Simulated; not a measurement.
# A Ga vacancy in wurtzite GaN, 95 atoms, charge −3, part 4 of 4

unnamed code, PAW. Earlier steps stand in the parts before.

## (5) HSE06 on the same atoms

Input file in.yaml:

```yaml
crystal:
  lattice:
    - [9.548238, 0.000000, 0.000000]
    - [0.000000, 11.025355, 0.000000]
    - [0.000000, 0.000000, 10.371236]
  atoms:
    - { symbol: Ga, position: [0.167021, 0.084276, 0.251927] }
    - { symbol: Ga, position: [0.166590, 0.079138, 0.750180] }
    - { symbol: Ga, position: [0.000075, 0.334762, 0.252189] }
    - { symbol: Ga, position: [0.000076, 0.332184, 0.750497] }
    - { symbol: Ga, position: [0.500094, 0.083999, 0.251731] }
    - { symbol: Ga, position: [0.500078, 0.080336, 0.749620] }
    - { symbol: Ga, position: [0.335442, 0.334893, 0.258195] }
    - { symbol: Ga, position: [0.330705, 0.328574, 0.753211] }
    - { symbol: Ga, position: [0.165774, 0.583163, 0.248479] }
    - { symbol: Ga, position: [0.172703, 0.581372, 0.747469] }
    - { symbol: Ga, position: [0.000091, 0.833104, 0.249247] }
    - { symbol: Ga, position: [0.000067, 0.828548, 0.747930] }
    - { symbol: Ga, position: [0.833171, 0.084278, 0.251913] }
    - { symbol: Ga, position: [0.833602, 0.079086, 0.750159] }
    - { symbol: Ga, position: [0.664756, 0.334896, 0.258243] }
    - { symbol: Ga, position: [0.669423, 0.328443, 0.753109] }
    - { symbol: Ga, position: [0.500100, 0.580113, 0.248303] }
    - { symbol: Ga, position: [0.500231, 0.504286, 0.584141] }
    - { symbol: Ga, position: [0.333085, 0.834655, 0.247277] }
    - { symbol: Ga, position: [0.336572, 0.821473, 0.746099] }
    - { symbol: Ga, position: [0.834403, 0.583162, 0.248425] }
    - { symbol: Ga, position: [0.827462, 0.581350, 0.747458] }
    - { symbol: Ga, position: [0.667098, 0.834654, 0.247257] }
    - { symbol: Ga, position: [0.663513, 0.821467, 0.746104] }
    - { symbol: Ga, position: [0.000143, 0.169959, 0.500455] }
    - { symbol: Ga, position: [0.000140, 0.165543, 0.000860] }
    - { symbol: Ga, position: [0.334915, 0.174833, 0.501217] }
    - { symbol: Ga, position: [0.333355, 0.164938, 0.002540] }
    - { symbol: Ga, position: [0.169587, 0.416830, 0.499886] }
    - { symbol: Ga, position: [0.167504, 0.415492, 0.000951] }
    - { symbol: Ga, position: [0.000157, 0.666067, 0.501474] }
    - { symbol: Ga, position: [0.000157, 0.664056, 0.996819] }
    - { symbol: Ga, position: [0.665422, 0.174866, 0.501159] }
    - { symbol: Ga, position: [0.666943, 0.164937, 0.002535] }
    - { symbol: Ga, position: [0.500172, 0.418010, 0.995301] }
    - { symbol: Ga, position: [0.324014, 0.677928, 0.493797] }
    - { symbol: Ga, position: [0.337610, 0.662525, 0.998697] }
    - { symbol: Ga, position: [0.165271, 0.920329, 0.500948] }
    - { symbol: Ga, position: [0.167148, 0.914148, 0.997946] }
    - { symbol: Ga, position: [0.830707, 0.416827, 0.499869] }
    - { symbol: Ga, position: [0.832754, 0.415467, 0.000892] }
    - { symbol: Ga, position: [0.676352, 0.677903, 0.493759] }
    - { symbol: Ga, position: [0.662733, 0.662506, 0.998644] }
    - { symbol: Ga, position: [0.500168, 0.920627, 0.499889] }
    - { symbol: Ga, position: [0.500140, 0.913910, 0.996780] }
    - { symbol: Ga, position: [0.835020, 0.920332, 0.500930] }
    - { symbol: Ga, position: [0.833135, 0.914149, 0.997940] }
    - { symbol: N, position: [0.000142, 0.167286, 0.189208] }
    - { symbol: N, position: [0.000139, 0.164322, 0.689536] }
    - { symbol: N, position: [0.333426, 0.166323, 0.190140] }
    - { symbol: N, position: [0.331661, 0.161167, 0.689865] }
    - { symbol: N, position: [0.166755, 0.416567, 0.188336] }
    - { symbol: N, position: [0.166222, 0.413501, 0.689384] }
    - { symbol: N, position: [0.000142, 0.667484, 0.185316] }
    - { symbol: N, position: [0.000095, 0.662036, 0.689105] }
    - { symbol: N, position: [0.666846, 0.166341, 0.190140] }
    - { symbol: N, position: [0.668649, 0.161073, 0.689798] }
    - { symbol: N, position: [0.500141, 0.413777, 0.188820] }
    - { symbol: N, position: [0.500106, 0.399097, 0.711816] }
    - { symbol: N, position: [0.331814, 0.667830, 0.191153] }
    - { symbol: N, position: [0.328944, 0.662199, 0.675426] }
    - { symbol: N, position: [0.165747, 0.917686, 0.186603] }
    - { symbol: N, position: [0.167172, 0.912951, 0.688816] }
    - { symbol: N, position: [0.833471, 0.416562, 0.188302] }
    - { symbol: N, position: [0.834008, 0.413521, 0.689399] }
    - { symbol: N, position: [0.668473, 0.667846, 0.191104] }
    - { symbol: N, position: [0.671334, 0.662220, 0.675405] }
    - { symbol: N, position: [0.500136, 0.917496, 0.185671] }
    - { symbol: N, position: [0.500127, 0.913293, 0.687688] }
    - { symbol: N, position: [0.834542, 0.917692, 0.186583] }
    - { symbol: N, position: [0.833093, 0.912926, 0.688790] }
    - { symbol: N, position: [0.165961, 0.085408, 0.439615] }
    - { symbol: N, position: [0.166198, 0.081281, 0.939071] }
    - { symbol: N, position: [0.000055, 0.335968, 0.439669] }
    - { symbol: N, position: [0.000048, 0.331707, 0.939184] }
    - { symbol: N, position: [0.500073, 0.086545, 0.439621] }
    - { symbol: N, position: [0.500054, 0.081582, 0.938697] }
    - { symbol: N, position: [0.329157, 0.335649, 0.440601] }
    - { symbol: N, position: [0.330952, 0.329262, 0.941831] }
    - { symbol: N, position: [0.163978, 0.584362, 0.435045] }
    - { symbol: N, position: [0.167322, 0.581715, 0.937325] }
    - { symbol: N, position: [0.000070, 0.833842, 0.437919] }
    - { symbol: N, position: [0.000052, 0.831381, 0.936787] }
    - { symbol: N, position: [0.834167, 0.085437, 0.439596] }
    - { symbol: N, position: [0.833917, 0.081275, 0.939057] }
    - { symbol: N, position: [0.670906, 0.335746, 0.440662] }
    - { symbol: N, position: [0.669130, 0.329231, 0.941740] }
    - { symbol: N, position: [0.500065, 0.601919, 0.437216] }
    - { symbol: N, position: [0.500090, 0.582011, 0.953745] }
    - { symbol: N, position: [0.331648, 0.843021, 0.434043] }
    - { symbol: N, position: [0.332897, 0.830732, 0.936155] }
    - { symbol: N, position: [0.836229, 0.584366, 0.434994] }
    - { symbol: N, position: [0.832858, 0.581690, 0.937339] }
    - { symbol: N, position: [0.668488, 0.843000, 0.434038] }
    - { symbol: N, position: [0.667191, 0.830738, 0.936164] }
  symmetry: { detect: false }
kpoints:
  mp_grid: { grid: [1, 1, 1], shift: [0.25, 0.25, 0.25] }
hamiltonian:
  xc: hse06
total_charge: -3
scf:
  occupations: { method: fermi_dirac, width: 0.01 }
output:
  forces: true
  eigenvalues: true
  populations: true
  charged_corrections: { epsilon: 9.5 }
  eigenstates: { kpoints: [[0.25, 0.25, 0.25]], e_range: [-6.0, 6.0], localisation: true }
```

Started as:

```
$ dft run in.yaml --threads 4 --pin off --max-ram 42750MiB --runs-dir r --events-out ev --progress --plain --backend cuda --devices 0, --max-vram 37GiB
```

Standard output:

```text
Pseudopotentials: kind: paw
Functional definition: HSE06
  parameter a = 0.25
  parameter omega = 0.11/bohr
  exchange = pbe_x - a*pbe_x_sr(omega) + a*exact_x_sr(omega)
  correlation = pbe_c
Crystal: 95 atoms, lattice volume = 1091.808 Å³
Basis set: ecut = 420 eV, 21341 PW (Γ), exchange–correlation on 128×150×144 points (8 copies of the dense FFT grid, shifted against one another)
Bands: 522, of which v1, the nominal top of the filled ones, is band 427 counted from 1 (426 counted from 0)
Symmetry: 1 space group operations
k-points: 1
Non-local potential: Ga, projectors of the file, l = 0: 2, l = 1: 2, l = 2: 3, l = 3: 1
Non-local potential: N, projectors of the file, l = 0: 2, l = 1: 2, l = 2: 1
PAW form: soft (Blöchl's): semilocal exchange-correlation on the pseudo side does not see the compensation charge
PAW frozen core: Ga, regenerated for the run's functional, and the local potential with it (the file was generated under x = pbe(κ = 0.804, μ = 0.2195149727645171), c = pbe(β = 0.06672455060314922))
PAW frozen core: N, regenerated for the run's functional, and the local potential with it (the file was generated under x = pbe(κ = 0.804, μ = 0.2195149727645171), c = pbe(β = 0.06672455060314922))
PAW one-centre angular grid: Ga, 590 points (default); XC on 64 Gauss nodes
PAW one-centre angular grid: N, 110 points (default); XC on 64 Gauss nodes
Initial density: superposition of atomic densities (neutral atoms scaled as one to the charged cell's electrons: chi_scale 0, normalization atom), corrected by the library's trained network
Initial wavefunctions: pseudopotential atomic-orbital guess
Functional: x = pbe(κ = 0.804, μ = 0.2195149727645171), c = pbe(β = 0.06672455060314922), warm-up for x = pbe(κ = 0.804, μ = 0.2195149727645171) + 0.25 (exact − pbe) at short range (hse, ω = 0.20786987370883472 Å⁻¹), c = pbe(β = 0.06672455060314922); HSE06 as pw.x's `hse` composes it (authors' and Libxc's form: `xc: wpbeh`)
SCF iter   1: F=—  HF=-196237.737891 eV  |F-HF|=—  |Δ(HF+E_count)|=         —  Δρ=1.59e-2  dr2=1.86e0  ethr=1.77e-3  ⟨swp⟩=9.0  Hψ=2366  notcnv=0
preconditioner: auto → none  [insulator: Δε(μ)=2.484 eV  Ē_g=16.267 eV  σ=0.010 eV  W_gap=1.00  n_scr=330 (ndim 8)  ℏωp=32.8 eV  f_vac=0.012  D(μ)=0.00/eV (n_scr^D=0)]
SCF iter   2: F=—  HF=-196237.197742 eV  |F-HF|=—  |Δ(HF+E_count)|=   5.40e-1  Δρ=6.08e-3  dr2=7.51e-1  ethr=2.17e-4  ⟨swp⟩=13.0  Hψ=1682  notcnv=0  defer=3
SCF iter   3: F=—  HF=-196237.043457 eV  |F-HF|=—  |Δ(HF+E_count)|=   1.54e-1  Δρ=3.38e-3  dr2=2.56e-1  ethr=8.80e-5  ⟨swp⟩=20.0  Hψ=1446  notcnv=1
iter 4 solved again at ethr=2.38e-6 eV; its pass at ethr=3.00e-5 eV (dr2=2.03e-2 eV) is discarded
SCF iter   4: F=—  HF=-196236.994586 eV  |F-HF|=—  |Δ(HF+E_count)|=   4.89e-2  Δρ=1.53e-3  dr2=2.14e-2  ethr=2.38e-6  ⟨swp⟩=13.0  Hψ=2608  notcnv=0  defer=5
SCF iter   5: F=—  HF=-196236.992680 eV  |F-HF|=—  |Δ(HF+E_count)|=   1.91e-3  Δρ=3.84e-4  dr2=1.69e-3  ethr=2.38e-6  ⟨swp⟩=7.0  Hψ=1539  notcnv=0  defer=1
SCF iter   6: F=—  HF=-196236.995525 eV  |F-HF|=—  |Δ(HF+E_count)|=   2.85e-3  Δρ=3.01e-4  dr2=1.64e-3  ethr=1.98e-7  ⟨swp⟩=8.0  Hψ=1741  notcnv=0  defer=1
SCF iter   7: F=—  HF=-196236.996393 eV  |F-HF|=—  |Δ(HF+E_count)|=   8.67e-4  Δρ=1.75e-4  dr2=6.10e-4  ethr=1.92e-7  ⟨swp⟩=7.0  Hψ=1250  notcnv=0  defer=1
SCF iter   8: F=-196236.996341 eV  HF=-196236.996366 eV  |F-HF|=2.55e-5  |Δ(HF+E_count)|=   2.62e-5  Δρ=5.22e-5  dr2=2.96e-5  ethr=7.14e-8  ⟨swp⟩=5.0  Hψ=1067  notcnv=0  defer=1
SCF 1 stopped early in 8 iterations: F = -196236.996341 eV  dr2 = 2.96e-5
Initial density: handed on by an earlier stage of this run
Initial wavefunctions: those handed on with the density
Functional: x = pbe(κ = 0.804, μ = 0.2195149727645171) + 0.25 (exact − pbe) at short range (hse, ω = 0.20786987370883472 Å⁻¹), c = pbe(β = 0.06672455060314922); HSE06 as pw.x's `hse` composes it (authors' and Libxc's form: `xc: wpbeh`)
Exchange kernel: α = 0.2500, screened, ω = 0.2079 Å⁻¹, Wigner–Seitz truncation, v(0) = 917.3980 eV·Å³, q-mesh 1×1×1, nearest image of the exchange supercell L = 9.55 Å, pair-density grid 48×54×50, without the augmentation charges, whose exchange is taken in its separable form (sized by the pseudopotential files, 64×75×72 at the most), smooth part of the exchange summed in real space on grids 64×78 [...]
Frozen-core exchange: fock
SCF iter   1: F=—  HF=-196260.568196 eV  |F-HF|=—  |Δ(HF+E_count)|=         —  Δρ=1.75e-2  dr2=1.35e0  ethr=3.46e-8  ⟨swp⟩=15.0  Hψ=3518  notcnv=0
preconditioner: auto → none  [insulator: Δε(μ)=3.491 eV  Ē_g=19.678 eV  σ=0.010 eV  W_gap=1.00  n_scr=330 (ndim 8)  ℏωp=32.8 eV  f_vac=0.011  D(μ)=0.00/eV (n_scr^D=0)]
SCF iter   2: F=—  HF=-196259.907593 eV  |F-HF|=—  |Δ(HF+E_count)|=   6.61e-1  Δρ=4.33e-3  dr2=1.52e-1  ethr=3.46e-8  ⟨swp⟩=6.0  Hψ=2615  notcnv=0
SCF iter   3: F=—  HF=-196260.291889 eV  |F-HF|=—  |Δ(HF+E_count)|=   3.84e-1  Δρ=4.36e-3  dr2=8.57e-2  ethr=3.46e-8  ⟨swp⟩=6.0  Hψ=2638  notcnv=0
SCF iter   4: F=—  HF=-196260.278359 eV  |F-HF|=—  |Δ(HF+E_count)|=   1.35e-2  Δρ=1.56e-3  dr2=1.63e-2  ethr=3.46e-8  ⟨swp⟩=5.0  Hψ=2130  notcnv=0
SCF iter   5: F=—  HF=-196260.280620 eV  |F-HF|=—  |Δ(HF+E_count)|=   2.26e-3  Δρ=8.35e-4  dr2=2.05e-2  ethr=3.46e-8  ⟨swp⟩=5.0  Hψ=2160  notcnv=0
SCF iter   6: F=—  HF=-196260.276941 eV  |F-HF|=—  |Δ(HF+E_count)|=   3.68e-3  Δρ=9.82e-5  dr2=7.48e-4  ethr=3.46e-8  ⟨swp⟩=5.0  Hψ=1980  notcnv=0
SCF iter   7: F=—  HF=-196260.284959 eV  |F-HF|=—  |Δ(HF+E_count)|=   8.02e-3  Δρ=3.10e-4  dr2=6.58e-4  ethr=1.46e-8  ⟨swp⟩=6.0  Hψ=2088  notcnv=0
SCF iter   8: F=-196260.284617 eV  HF=-196260.284625 eV  |F-HF|=7.95e-6  |Δ(HF+E_count)|=   3.34e-4  Δρ=3.88e-5  dr2=1.80e-5  ethr=1.46e-8  ⟨swp⟩=4.0  Hψ=1678  notcnv=0
SCF 2 stopped early in 8 iterations: F = -196260.284617 eV  dr2 = 1.80e-5
  Residual-converged pass: ⟨swp⟩=3.0  Hψ=1110  notcnv=0  max |occ|·‖R‖ = 5.4e-6 eV (tolerance 6.7e-6 eV)  dr2=1.80e-5  dr2_onsite=1.78e-6  max |Δocc| = 0.0e0
[... from here the SCF cycle lines were not kept, up to the last twenty ...]
hybrid outer 1: dexx = +4.343e-1 eV, tail = 9.93e-4 eV
SCF iter   1: F=—  HF=-196260.272753 eV  |F-HF|=—  |Δ(HF+E_count)|=         —  Δρ=7.41e-5  dr2=7.54e-5  ethr=5.82e-7  ⟨swp⟩=12.0  Hψ=1453  notcnv=0
preconditioner: auto → none  [insulator: Δε(μ)=3.450 eV  Ē_g=19.508 eV  σ=0.010 eV  W_gap=1.00  n_scr=330 (ndim 8)  ℏωp=32.8 eV  f_vac=0.013  D(μ)=0.00/eV (n_scr^D=0)]
SCF iter   2: F=—  HF=-196260.272756 eV  |F-HF|=—  |Δ(HF+E_count)|=   3.00e-6  Δρ=2.16e-5  dr2=6.51e-6  ethr=7.80e-9  ⟨swp⟩=4.0  Hψ=1604  notcnv=0
SCF iter   3: F=—  HF=-196260.272780 eV  |F-HF|=—  |Δ(HF+E_count)|=   2.46e-5  Δρ=1.91e-5  dr2=3.38e-6  ethr=3.96e-10  ⟨swp⟩=7.0  Hψ=1784  notcnv=0  defer=17
SCF iter   4: F=—  HF=-196260.272780 eV  |F-HF|=—  |Δ(HF+E_count)|=   6.16e-7  Δρ=5.91e-6  dr2=5.48e-7  ethr=3.80e-10  ⟨swp⟩=7.0  Hψ=1214  notcnv=0  defer=1
SCF iter   5: F=—  HF=-196260.272780 eV  |F-HF|=—  |Δ(HF+E_count)|=   1.23e-7  Δρ=2.03e-6  dr2=1.03e-7  ethr=4.77e-11  ⟨swp⟩=5.0  Hψ=1157  notcnv=0  defer=5
SCF iter   6: F=-196260.272780 eV  HF=-196260.272780 eV  |F-HF|=3.57e-8  |Δ(HF+E_count)|=   3.92e-7  Δρ=1.78e-6  dr2=3.84e-8  ethr=7.14e-12  ⟨swp⟩=12.0  Hψ=1753  notcnv=0  defer=2
SCF 3 converged in 6 iterations: F = -196260.272780 eV  dr2 = 3.84e-8
  Residual-converged pass: ⟨swp⟩=2.0  Hψ=927  notcnv=0  max |occ|·‖R‖ = 2.1e-6 eV (tolerance 3.1e-6 eV)  dr2=3.84e-8  dr2_onsite=1.39e-8  max |Δocc| = 0.0e0
hybrid outer 2: dexx = +2.272e-5 eV, tail = 5.04e-7 eV, Δε = 2.70e-3 eV (about 7.17e-5 eV left of the loop's levels), ΔF = 4.89e-3 eV/Å (tail 5.54e-4)
NSCF: frozen V_eff on 1 k-points
hybrid SCF converged: 2 outer / 14 inner (+8 warm-up), last move |dexx| = 2.27e-5 eV, tail = 5.04e-7 eV
Stability not checked: this state was not tested for a lower state beside it, because the functional holds exact exchange (a hybrid, or Hartree-Fock), whose exchange loop this test does not read (fock_operator; see scf.lower_state_search)
Free energy (F): -196260.272774 eV
Harris-Foulkes:  -196260.272774 eV  (|F-HF|=3.57e-8)
Internal energy: -196260.272774 eV  (E = F + TS)
E sigma→0 (E₀):  -196260.272774 eV
Fermi energy:    11.133315 eV
--- Per-component energies (eV) ---
  E_band       = -2323.924029
  E_kinetic    = 11777.090720
  E_local      = -93525.020490  (includes V_loc(G=0)·N_el)
  E_nonlocal   = 22368.881856
  E_hartree    = 43151.381058
  E_xc         = -4943.851107
  E_vxc        = -5132.039229  (∫ρ·V_xc dr)
  E_exx        = -2933.913397  (= α·E_x^exact, valence–valence)
  E_paw        = -98151.598060  (= ΣΔE_a)
  E_vpaw       = -18247.737938  (= ΣTr[D̂ρ^β])
  E_aug_tail   = 0.001901  (compensation charges beyond the density's cutoff)
  E_ewald      = -74007.457790
  E_core_change = 4.212525  (= ΣΔE_core)
  E_smearing   = -0.000000  (= −TS)
  E_closure    = 0.000011  (closes the sum)
  E_deformation_potential = -53.393108  (in the stress; not in F)
  Σ components = -196260.272774   (vs F -196260.272774, Δ=0.00e0)
--- Forces (eV/Å), atoms counted from 1 ---
  atom   1  Ga     0.01084670     0.01184660    -0.02084392
  atom   2  Ga     0.02472572     0.00971555    -0.02154337
[... 5 atoms left out ...]
  atom   8  Ga     0.07918129     0.01768572    -0.00806440
[... 6 atoms left out ...]
  atom  15  Ga    -0.02986861     0.01630715     0.00155121
  atom  16  Ga    -0.07455113     0.02218942    -0.00524934
[... 1 atom left out ...]
  atom  18  Ga    -0.00129941     0.01896398     0.08960675
[... 10 atoms left out ...]
  atom  29  Ga     0.01464728    -0.03181128    -0.03121296
[... 3 atoms left out ...]
  atom  33  Ga    -0.02120133     0.02856260    -0.02335252
[... 25 atoms left out ...]
  atom  59  N     -0.00009835     0.04123610    -0.17550842
[... 1 atom left out ...]
  atom  61  N     -0.11473579     0.06513068    -0.06194594
[... 5 atoms left out ...]
  atom  67  N      0.11149707     0.06170831    -0.06464377
[... 10 atoms left out ...]
  atom  78  N     -0.14284903    -0.06067673    -0.03138633
[... 7 atoms left out ...]
  atom  86  N      0.14862930    -0.06130825    -0.03016208
[... 1 atom left out ...]
  atom  88  N      0.00464952    -0.07775528     0.15619225
  atom  89  N      0.00470917     0.01460334     0.18718358
[... 6 atoms left out ...]
  max |Σ_I F_I| component: 1.63e-3 eV/Å
--- Charged-cell corrections in eV (Makov–Payne, q = -3.000 e, ε = 9.500) ---
  F (periodic)     = -196260.272774  (uncorrected; the corrections below are reported, never added to it)
  E_corr1          = +1.869470  (monopole, q²α_M/2εL)
  F Makov-Payne    = -196258.403304  (F + E_corr1; no measured alignment; for a localised charge, not one spread in a band: unchecked)
--- Band table (eV) ---
  k-point 0: bands = [... 415 lower levels ..., "7.9749", "8.0487", "8.0926", "8.1067", "8.1581", "8.2161", "8.3802", "8.5223", "8.8077", "8.9880", "9.0689", "9.4086", "12.8581", "13.9344", "14.0650", "14.1533", "14.2363", "14.3471", "14.4136", "14.5357", "14.6925", "14.7901", "14.8419", "14.8528", ... 83 higher levels ...]
--- Löwdin populations: 95 sites ---
  site symbol       q [e]
     0     Ga     12.1937
     1     Ga     12.1980
[... 5 atoms left out ...]
     7     Ga     12.1729
[... 6 atoms left out ...]
    14     Ga     12.2006
    15     Ga     12.1732
[... 12 atoms left out ...]
    28     Ga     12.2146
[... 3 atoms left out ...]
    32     Ga     12.1922
[... 25 atoms left out ...]
    58      N      5.8350
[... 18 atoms left out ...]
    77      N      5.8333
[... 7 atoms left out ...]
    85      N      5.8338
[... 1 atom left out ...]
    87      N      5.7945
[... 7 atoms left out ...]
  spilling = 0.002527 (of n_electrons = 854.000000)
```

Run time: 75 s. Hardware: 1 × NVIDIA H100 80GB HBM3 with 4 threads of AMD EPYC 7R13, shared host; peak host memory 4.2 GiB.

At the single k point (¼, ¼, ¼) the filled levels end at 9.409 eV and the empty ones begin at 12.858 eV, a spacing of 3.45 eV. This point lies off Γ, so the spacing can exceed the gap by much.

The states next to the gap (eigenstates.tsv), from the top filled level:

```tsv
level (eV)	spin	filling	atoms sharing it	main element	its share	largest atom
-0.42	both	2.00	13.0	N	0.87	N78 (0.15)
-0.34	both	2.00	11.8	N	0.89	N86 (0.15)
0.00	both	2.00	4.3	N	0.89	N89 (0.44)
3.45	both	0.00	89.9	N	0.59	–
```

## (6) Results

This closing draws on all 4 parts.

| level | time | top filled to lowest empty (eV) |
| --- | --- | --- |
| PBEsol, relaxation | 14 s (GPU) | 1.90 |
| HSE06 | 77 s (GPU) | 3.20 |
| HSE06, at the band's top | 75 s (GPU) | 3.45 |

| quantity | value |
| --- | --- |
| relaxation | 5 recorded steps, 2.64 eV gained |
| largest shift | 0.22 Å (N88) |
| barrier forwards, backwards | 2.12, 2.11 eV |
| jump | Ga by 3.07 Å |
| band iterations | 10 |
| top less start by HSE06 | 2.28 eV |

**What this shows.** The relaxation lowers the energy by 2.64 eV; the largest shift is 0.22 Å (N88). Part of this undoes the random shake of the start. The PBEsol barrier is 2.12 eV forwards and 2.11 eV back, about 82 times kT at 300 K, without charge corrections. The cell's size and k points aren't converged for it. The top is a first-order saddle. On the same two geometries HSE06 gives 2.28 eV. At the same k points, PBEsol gives a spacing 1.31 eV smaller than the 3.20 eV of HSE06. In a defect cell this spacing can involve defect levels, so it need not be the gap.
